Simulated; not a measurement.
# Li3InF (element-swapped structure): how the settings move a single-point run

Aim: see which settings change the result for Li3InF (element-swapped structure), by how much, and at what cost.

Computed with an electronic-structure code (reference: DFT r2SCAN, plane waves, PAW, scalar-relativistic, no spin polarisation, unless a step's input says otherwise).

### 1 Starting point

It takes space group Pm-3m (No. 221, cubic). The conventional cell has a = 4.191 Å, b = 4.191 Å, c = 4.191 Å, α = 90.00°, β = 90.00°, γ = 90.00°. Li (site symmetry 4/mmm) has 2 F at 2.10 Å as nearest neighbours. In (site symmetry m-3m) is surrounded by 12 Li at 2.96 Å. Around F (site symmetry m-3m) lie 6 Li at 2.10 Å.

Structure file:

```
Li In F
1.0
     4.19051    0.00000    0.00000
     0.00000    4.19051    0.00000
     0.00000    0.00000    4.19051
Li In F
3 1 1
Direct
  0.50000 0.50000 0.00000
  0.00000 0.50000 0.50000
  0.50000 0.00000 0.50000
  0.00000 0.00000 0.00000
  0.50000 0.50000 0.50000
```

### 2 Reference

Contents of input.yaml:

```yaml
crystal:
  lattice:
    - [4.190506, 0.0, 0.0]
    - [0.0, 4.190506, 0.0]
    - [0.0, 0.0, 4.190506]
  atoms:
    - { symbol: Li, position: [0.5, 0.5, 0.0] }
    - { symbol: Li, position: [0.0, 0.5, 0.5] }
    - { symbol: Li, position: [0.5, 0.0, 0.5] }
    - { symbol: In, position: [0.0, 0.0, 0.0] }
    - { symbol: F, position: [0.5, 0.5, 0.5] }
  symmetry: { tolerance: 0.0003 }
kpoints:
  mp_grid: { grid: [4, 4, 4], shift: [0, 0, 0] }
magnetization:
  spin_polarized: false
scf:
  occupations: { method: fermi_dirac }
hamiltonian:
  pseudopotentials: { kind: paw }
  xc: r2scan
basis:
  ecutwfc: 500
output:
  forces: true
  stress: true
  eigenvalues: true
  write_density: true
  write_potential: true
  elf: true
  volumetric_format: npy
```

Run with:

```
$ dft run input.yaml --threads 1 --pin off --max-ram 2560MiB --backend cpu --events-out ev --progress --plain --runs-dir out
```

The log of the run, shortened:

```text
Warning: RAYON_NUM_THREADS=1 ignored (pool sized by the plan → 1); use --threads N
[...]
Pseudopotentials: kind: paw
Pseudopotential: Li, paw, valence charge 3, recommended cutoff 500 eV (meta_gga), Li.paw
Pseudopotential: In, paw, valence charge 13, recommended cutoff 500 eV (meta_gga), In.paw
Pseudopotential: F, paw, valence charge 7, recommended cutoff 500 eV (meta_gga), F.paw
Functional definition: r2SCAN
[...]
Crystal: 5 atoms, lattice volume = 73.587 Å³
Basis set: ecut = 500 eV, 1863 PW (Γ), exchange–correlation on 128×128×128 points (64 copies of the dense FFT grid, shifted against one another)
Bands: 20, of which v1, the nominal top of the filled ones, is band 15 counted from 1 (14 counted from 0)
Symmetry: 48 space group operations
Space group: Pm-3m (ITA 221), of the structure as read, at distance tolerance 1.3e-3 Å
k-points: 10 of 64
[...]
SCF iter   1: F=—  HF=-7040.139336 eV  |F-HF|=—  |Δ(HF+E_count)|=         —  Δρ=8.66e-3  dr2=6.07e-2  dr2_τ=4.10e-2  ethr=1.77e-3  ⟨swp⟩=6.2  Hψ=1085  notcnv=0
[...]
SCF iter   7: F=-7040.230560 eV  HF=-7040.230560 eV  |F-HF|=6.08e-10  |Δ(HF+E_count)|=   8.30e-9  Δρ=2.50e-6  dr2=4.01e-9  dr2_τ=3.02e-10  ethr=3.45e-10  ⟨swp⟩=9.4  Hψ=1235  notcnv=0
[...]
SCF converged after 7 iterations
Free energy (F): -7040.230560 eV
[...]
E sigma→0 (E₀):  -7040.183538 eV
Entropy (-TS):   -0.094043 eV (-18.809 meV/atom)
Fermi energy:    5.544100 eV
[...]
--- Forces (eV/Å), atoms counted from 1 ---
  atom   1  Li     0.00000000     0.00000000     0.00000000
  atom   2  Li     0.00000000    -0.00000000     0.00000000
  atom   3  Li     0.00000000    -0.00000000    -0.00000000
  atom   4  In    -0.00000000    -0.00000000    -0.00000000
  atom   5  F      0.00000000     0.00000000     0.00000000
[...]
--- Stress (GPa, compression-positive) ---
       -0.027324      -0.000000       0.000000
        0.000000      -0.027324       0.000000
        0.000000       0.000000      -0.027324
  P = ⅓ Tr σ = -0.0273 GPa (-0.273 kbar)
--- Band table (eV; the first three rows and the last of 10) ---
  k-point 0: bands = ["-42.1742", "-42.1452", "-42.1452", "-20.4082", "-9.1471", "-9.1471", "-9.1141", "-9.1141", "-9.1141", "-1.2041", "-1.2041", "-1.2041", "-1.0868", "7.2960", "7.2960", "7.2960", "10.6082", "10.6082", "13.0884", "14.7844"]
[...]
```

Run time: 3.8 s. Hardware: 1 thread of Arm Neoverse V2, shared host; peak memory 0.44 GiB.

### 3 Variant: scf.algorithm direct_min, xc_grid 2

input.yaml, as its differences from that of step 2:

```diff
@@ -18,2 +18,3 @@
   occupations: { method: fermi_dirac }
+  algorithm: direct_min
 hamiltonian:
@@ -23,2 +24,3 @@
   ecutwfc: 500
+  xc_grid: 2
 output:
@@ -27,5 +29 @@
   eigenvalues: true
-  write_density: true
-  write_potential: true
-  elf: true
-  volumetric_format: npy
```

Run with:

```
$ dft run input.yaml --threads 1 --pin off --max-ram 2560MiB --backend cpu --events-out ev --progress --plain --runs-dir out
```

The log of the run, shortened:

```text
Warning: RAYON_NUM_THREADS=1 ignored (pool sized by the plan → 1); use --threads N
[...]
Pseudopotentials: kind: paw
Pseudopotential: Li, paw, valence charge 3, recommended cutoff 500 eV (meta_gga), Li.paw
Pseudopotential: In, paw, valence charge 13, recommended cutoff 500 eV (meta_gga), In.paw
Pseudopotential: F, paw, valence charge 7, recommended cutoff 500 eV (meta_gga), F.paw
Functional definition: r2SCAN
[...]
Crystal: 5 atoms, lattice volume = 73.587 Å³
Basis set: ecut = 500 eV, 1863 PW (Γ), exchange–correlation on 64×64×64 points (8 copies of the dense FFT grid, shifted against one another)
Bands: 20, of which v1, the nominal top of the filled ones, is band 15 counted from 1 (14 counted from 0)
Symmetry: 48 space group operations
Space group: Pm-3m (ITA 221), of the structure as read, at distance tolerance 1.3e-3 Å
k-points: 10 of 64
[...]
Free energy (F): -7040.230292 eV
[...]
E sigma→0 (E₀):  -7040.183271 eV
Entropy (-TS):   -0.094043 eV (-18.809 meV/atom)
Fermi energy:    5.543929 eV
[...]
--- Forces (eV/Å), atoms counted from 1 ---
  atom   1  Li     0.00000000    -0.00000000     0.00000000
  atom   2  Li     0.00000000    -0.00000000     0.00000000
  atom   3  Li     0.00000000    -0.00000000     0.00000000
  atom   4  In    -0.00000000     0.00000000     0.00000000
  atom   5  F      0.00000000    -0.00000000     0.00000000
[...]
--- Stress (GPa, compression-positive) ---
       -0.027899      -0.000000       0.000000
        0.000000      -0.027899       0.000000
        0.000000       0.000000      -0.027899
  P = ⅓ Tr σ = -0.0279 GPa (-0.279 kbar)
--- Band table (eV; the first three rows and the last of 10) ---
  k-point 0: bands = ["-42.1738", "-42.1448", "-42.1448", "-20.4087", "-9.1471", "-9.1471", "-9.1142", "-9.1142", "-9.1142", "-1.2046", "-1.2046", "-1.2046", "-1.0870", "7.2959", "7.2959", "7.2959", "10.6079", "10.6079", "13.0880", "14.7843"]
[...]
```

Run time: 6.8 s. Hardware: 1 thread of Arm Neoverse V2, shared host; peak memory 0.34 GiB.

Changing the solver and numerical grids leaves the energy as it was (+0.1 meV/atom).

### 4 Changing settings: mp_grid.shift [0.5, 0.5, 0.5], dr2_threshold 1.0e-08

input.yaml, as its differences from that of step 2:

```diff
@@ -13,3 +13,3 @@
 kpoints:
-  mp_grid: { grid: [4, 4, 4], shift: [0, 0, 0] }
+  mp_grid: { grid: [4, 4, 4], shift: [0.5, 0.5, 0.5] }
 magnetization:
@@ -18,2 +18,3 @@
   occupations: { method: fermi_dirac }
+  convergence: { dr2_threshold: 1.0e-08 }
 hamiltonian:
@@ -27,5 +28 @@
   eigenvalues: true
-  write_density: true
-  write_potential: true
-  elf: true
-  volumetric_format: npy
```

Run with:

```
$ dft run input.yaml --threads 1 --pin off --max-ram 2560MiB --backend cpu --events-out ev --progress --plain --runs-dir out
```

The log of the run, shortened:

```text
Warning: output.stress: scf.convergence.dr2_threshold = 1e-8 eV is looser than the 5e-10 eV advised for a printed stress (1e-10 eV for each atom of the cell: 5). What an SCF threshold leaves in a stress goes as its square root, and in the free energy as the threshold itself, and one [...]
Warning: RAYON_NUM_THREADS=1 ignored (pool sized by the plan → 1); use --threads N
[...]
Pseudopotentials: kind: paw
Pseudopotential: Li, paw, valence charge 3, recommended cutoff 500 eV (meta_gga), Li.paw
Pseudopotential: In, paw, valence charge 13, recommended cutoff 500 eV (meta_gga), In.paw
Pseudopotential: F, paw, valence charge 7, recommended cutoff 500 eV (meta_gga), F.paw
Functional definition: r2SCAN
[...]
Crystal: 5 atoms, lattice volume = 73.587 Å³
Basis set: ecut = 500 eV, 1863 PW (Γ), exchange–correlation on 128×128×128 points (64 copies of the dense FFT grid, shifted against one another)
Bands: 20, of which v1, the nominal top of the filled ones, is band 15 counted from 1 (14 counted from 0)
Symmetry: 48 space group operations
[...]
SCF iter   7: F=-7040.659345 eV  HF=-7040.659345 eV  |F-HF|=7.26e-10  |Δ(HF+E_count)|=   1.03e-8  Δρ=2.73e-6  dr2=4.02e-9  dr2_τ=4.66e-10  ethr=3.45e-11  ⟨swp⟩=3.0  Hψ=294  notcnv=0
[...]
SCF converged after 7 iterations
Free energy (F): -7040.659345 eV
[...]
E sigma→0 (E₀):  -7040.658453 eV
Entropy (-TS):   -0.001783 eV (-0.357 meV/atom)
Fermi energy:    5.954925 eV
[...]
--- Forces (eV/Å), atoms counted from 1 ---
  atom   1  Li     0.00000000     0.00000000     0.00000000
  atom   2  Li     0.00000000    -0.00000000     0.00000000
  atom   3  Li     0.00000000    -0.00000000     0.00000000
  atom   4  In    -0.00000000    -0.00000000    -0.00000000
  atom   5  F     -0.00000000    -0.00000000     0.00000000
[...]
--- Stress (GPa, compression-positive) ---
       -0.103491       0.000000       0.000000
       -0.000000      -0.103491       0.000000
        0.000000       0.000000      -0.103491
  P = ⅓ Tr σ = -0.1035 GPa (-1.035 kbar)
--- Band table (eV) ---
  k-point 0: bands = ["-42.2030", "-42.1784", "-42.1784", "-20.4116", "-9.0690", "-9.0690", "-9.0535", "-9.0532", "-9.0532", "-1.5374", "-1.1808", "-1.1808", "-0.3509", "6.5945", "6.5945", "6.8605", "11.6667", "11.6667", "13.5421", "13.5421"]
[...]
```

Run time: 2.2 s. Hardware: 1 thread of Arm Neoverse V2, shared host; peak memory 0.43 GiB.

Changing the k-point mesh and convergence setting moves the energy by -85.8 meV/atom. The energy is not variational in the mesh, so the sign tells nothing. Of the settings changed, the mesh is the one that moves energies this far.

### 5 Changed: xc pbe, ecutwfc 450 eV

input.yaml, as its differences from that of step 2:

```diff
@@ -20,5 +20,5 @@
   pseudopotentials: { kind: paw }
-  xc: r2scan
+  xc: pbe
 basis:
-  ecutwfc: 500
+  ecutwfc: "450 eV"
 output:
@@ -27,5 +27 @@
   eigenvalues: true
-  write_density: true
-  write_potential: true
-  elf: true
-  volumetric_format: npy
```

Run with:

```
$ dft run input.yaml --threads 1 --pin off --max-ram 2560MiB --backend cpu --events-out ev --progress --plain --runs-dir out
```

The log of the run, shortened:

```text
Warning: RAYON_NUM_THREADS=1 ignored (pool sized by the plan → 1); use --threads N
[...]
Pseudopotentials: kind: paw
Pseudopotential: Li, paw, valence charge 3, recommended cutoff 420 eV (normal), Li.paw
Pseudopotential: In, paw, valence charge 13, recommended cutoff 420 eV (normal), In.paw
Pseudopotential: F, paw, valence charge 7, recommended cutoff 420 eV (normal), F.paw
Functional definition: PBE
[...]
Crystal: 5 atoms, lattice volume = 73.587 Å³
Basis set: ecut = 450 eV, 1575 PW (Γ), exchange–correlation on 60×60×60 points (8 copies of the dense FFT grid, shifted against one another)
Bands: 20, of which v1, the nominal top of the filled ones, is band 15 counted from 1 (14 counted from 0)
Symmetry: 48 space group operations
Space group: Pm-3m (ITA 221), of the structure as read, at distance tolerance 1.3e-3 Å
k-points: 10 of 64
[...]
SCF converged after 7 iterations
Free energy (F): -7023.211719 eV
[...]
E sigma→0 (E₀):  -7023.165106 eV
Entropy (-TS):   -0.093226 eV (-18.645 meV/atom)
Fermi energy:    5.638515 eV
[...]
--- Forces (eV/Å), atoms counted from 1 ---
  atom   1  Li     0.00000000    -0.00000000    -0.00000000
  atom   2  Li     0.00000000    -0.00000000    -0.00000000
  atom   3  Li     0.00000000    -0.00000000     0.00000000
  atom   4  In    -0.00000000     0.00000000     0.00000000
  atom   5  F      0.00000000     0.00000000     0.00000000
[...]
--- Stress (GPa, compression-positive) ---
        0.847752       0.000000       0.000000
        0.000000       0.847752       0.000000
        0.000000       0.000000       0.847752
  P = ⅓ Tr σ = 0.8478 GPa (8.478 kbar)
--- Band table (eV; the first three rows and the last of 10) ---
  k-point 0: bands = ["-40.5285", "-40.4982", "-40.4982", "-18.7586", "-8.5313", "-8.5313", "-8.5038", "-8.5038", "-8.5038", "-0.7284", "-0.7284", "-0.7284", "-0.6465", "7.2478", "7.2478", "7.2478", "10.4267", "10.4267", "12.2800", "14.0293"]
[...]
```

Run time: 1.2 s. Hardware: 1 thread of Arm Neoverse V2, shared host; peak memory 0.31 GiB.

After a change of functional the difference of the totals has no physical meaning; the pressure goes from 0.0 to 0.8 GPa. The cutoff changed too.

### 6 Changed: starting moments, spin_polarized true, xc lda

Contents of input.yaml:

```yaml
crystal:
  lattice:
    - [4.190506, 0.0, 0.0]
    - [0.0, 4.190506, 0.0]
    - [0.0, 0.0, 4.190506]
  atoms:
    - { symbol: Li, position: [0.5, 0.5, 0.0], spin: -4.0 }
    - { symbol: Li, position: [0.0, 0.5, 0.5], spin: 2.0 }
    - { symbol: Li, position: [0.5, 0.0, 0.5], spin: -1.0 }
    - { symbol: In, position: [0.0, 0.0, 0.0], spin: 1.0 }
    - { symbol: F, position: [0.5, 0.5, 0.5], spin: 2.0 }
  symmetry: { tolerance: 0.0003 }
kpoints:
  mp_grid: { grid: [4, 4, 4], shift: [0, 0, 0] }
magnetization:
  spin_polarized: true
scf:
  occupations: { method: fermi_dirac }
hamiltonian:
  pseudopotentials: { kind: paw }
  xc: lda
basis:
  ecutwfc: 500
output:
  forces: true
  stress: true
  eigenvalues: true
```

Run with:

```
$ dft run input.yaml --threads 1 --pin off --max-ram 2560MiB --backend cpu --events-out ev --progress --plain --runs-dir out
```

The log of the run, shortened:

```text
Warning: RAYON_NUM_THREADS=1 ignored (pool sized by the plan → 1); use --threads N
[...]
Pseudopotentials: kind: paw
Pseudopotential: Li, paw, valence charge 3, recommended cutoff 420 eV (normal), Li.paw
Pseudopotential: In, paw, valence charge 13, recommended cutoff 420 eV (normal), In.paw
Pseudopotential: F, paw, valence charge 7, recommended cutoff 420 eV (normal), F.paw
Functional definition: SPW92
[...]
Crystal: 5 atoms, lattice volume = 73.587 Å³
Basis set: ecut = 500 eV, 1863 PW (Γ)
Bands: 25, of which v1, the nominal top of the filled ones, is band 15 counted from 1 (14 counted from 0)
Symmetry: 8 space group operations
Space group: Pmmm (ITA 47), of the structure as read, at distance tolerance 1.3e-3 Å
Magnetic group: BNS 47.249 (UNI 347), of the structure as read, at distance tolerance 1.3e-3 Å
k-points: 27 of 64
[...]
Starting moments: Σ|m| = 10 μB on 5 of 5 sites
Starting magnetic order: compensated ferrimagnet; no operation exchanges its spin sublattices
[...]
WARN: the starting moments were not kept: the SCF closed with an absolute magnetisation of 1.3e-5 μB, where they sum to 10 μB in size (5 sites). That is at most 0.1 of that sum. Measured as dr2_m measures the in/out step, that magnetisation stands 8.1e-12 eV from none, at or under the [...]
Magnetization: 0.0000 μB (14.5000 up, 14.5000 down)
Absolute magnetization: 0.0000 μB (∫|ρ↑−ρ↓|, with the PAW one-centre terms)
Spin contamination: 0.0000 ħ² per cell (⟨S²⟩ above its minimum at these occupations)
Per-site moments (μB) at R_I (Å): [(3.4533491599292016e-7, 0.8642918625), (3.4637566806398293e-7, 0.8642918625), (3.45492856401082e-7, 0.8642918625), (2.7664120239377527e-6, 1.2222932737962025), (5.135250479205911e-7, 0.8642918625)]
Free energy (F): -6859.031313 eV
[...]
E sigma→0 (E₀):  -6858.984984 eV
Entropy (-TS):   -0.092658 eV (-18.532 meV/atom)
Fermi energy:    5.355536 eV
[...]
--- Forces (eV/Å), atoms counted from 1 ---
  atom   1  Li     0.00000000     0.00000000     0.00000000
  atom   2  Li    -0.00000000     0.00000000     0.00000000
  atom   3  Li    -0.00000000     0.00000000     0.00000000
  atom   4  In     0.00000000     0.00000000     0.00000000
  atom   5  F     -0.00000000     0.00000000     0.00000000
[...]
--- Stress (GPa, compression-positive) ---
       -2.861785       0.000000       0.000000
        0.000000      -2.861785       0.000000
        0.000000       0.000000      -2.861785
  P = ⅓ Tr σ = -2.8618 GPa (-28.618 kbar)
--- Band table (eV; the first three rows and the last of 54) ---
[... band rows left out ...]
[...]
```

Wall time 12 s (1 thread of Arm Neoverse V2, shared host); peak memory 0.4 GiB.

After a change of functional the difference of the totals has no physical meaning; the pressure goes from 0.0 to -2.9 GPa. The spin polarisation changed too.

### 7 All runs together

```
                                                    run     ending   energy change  pressure (GPa)  gap (eV)  force (eV/Å)  cycles   time
                                              reference  converged               0             0.0      0.00          0.00       7  3.8 s
                 1: scf.algorithm direct_min, xc_grid 2  converged   +0.1 meV/atom             0.0      0.00          0.00       6  6.8 s
2: mp_grid.shift [0.5, 0.5, 0.5], dr2_threshold 1.0e-08  converged  -85.8 meV/atom            -0.1      0.00          0.00       7  2.2 s
                              3: xc pbe, ecutwfc 450 eV  converged  not comparable             0.8      0.00          0.00       7  1.2 s
       4: starting moments, spin_polarized true, xc lda  converged  not comparable            -2.9      0.00          0.00      17   12 s
```

Times don't compare one to one where runs were asked for different outputs or read a saved state (see the inputs); cycles may leave out searches for a lower state.

Residual by cycle in the longest SCF loop of each run; runs are numbered as in the table. The quantity is the density residual dr2, in eV.

```
cycle  reference   run 1    run 2    run 3    run 4
    1     0.0607  0.0606   0.0667   0.0126     88.4
    2    0.00666  0.0207  0.00758  0.00313     1.73
    4     7.3e-5  1.3e-5   9.5e-5   2.5e-5    0.188
    5     5.1e-6  9.0e-8   6.7e-6   9.2e-6   0.0485
    7     4.0e-9       -   4.0e-9   1.6e-8   0.0186
    8          -       -        -        -  0.00479
   10          -       -        -        -   3.2e-4
   11          -       -        -        -   3.0e-5
   13          -       -        -        -   6.1e-8
   14          -       -        -        -   3.3e-9
   16          -       -        -        -  3.6e-11
   17          -       -        -        -  3.6e-12
```

What this shows: Of the converged runs whose energies compare with the reference's, «mp_grid.shift [0.5, 0.5, 0.5], dr2_threshold 1.0e-08» moves the energy most (-85.8 meV/atom) and «scf.algorithm direct_min, xc_grid 2» least (+0.1 meV/atom). The pressure spans -2.9 to 0.8 GPa over the reference and the converged variants. Of the variants the dearest is «starting moments, spin_polarized true, xc lda» (12 s), the cheapest «xc pbe, ecutwfc 450 eV» (1.2 s), on a shared host.

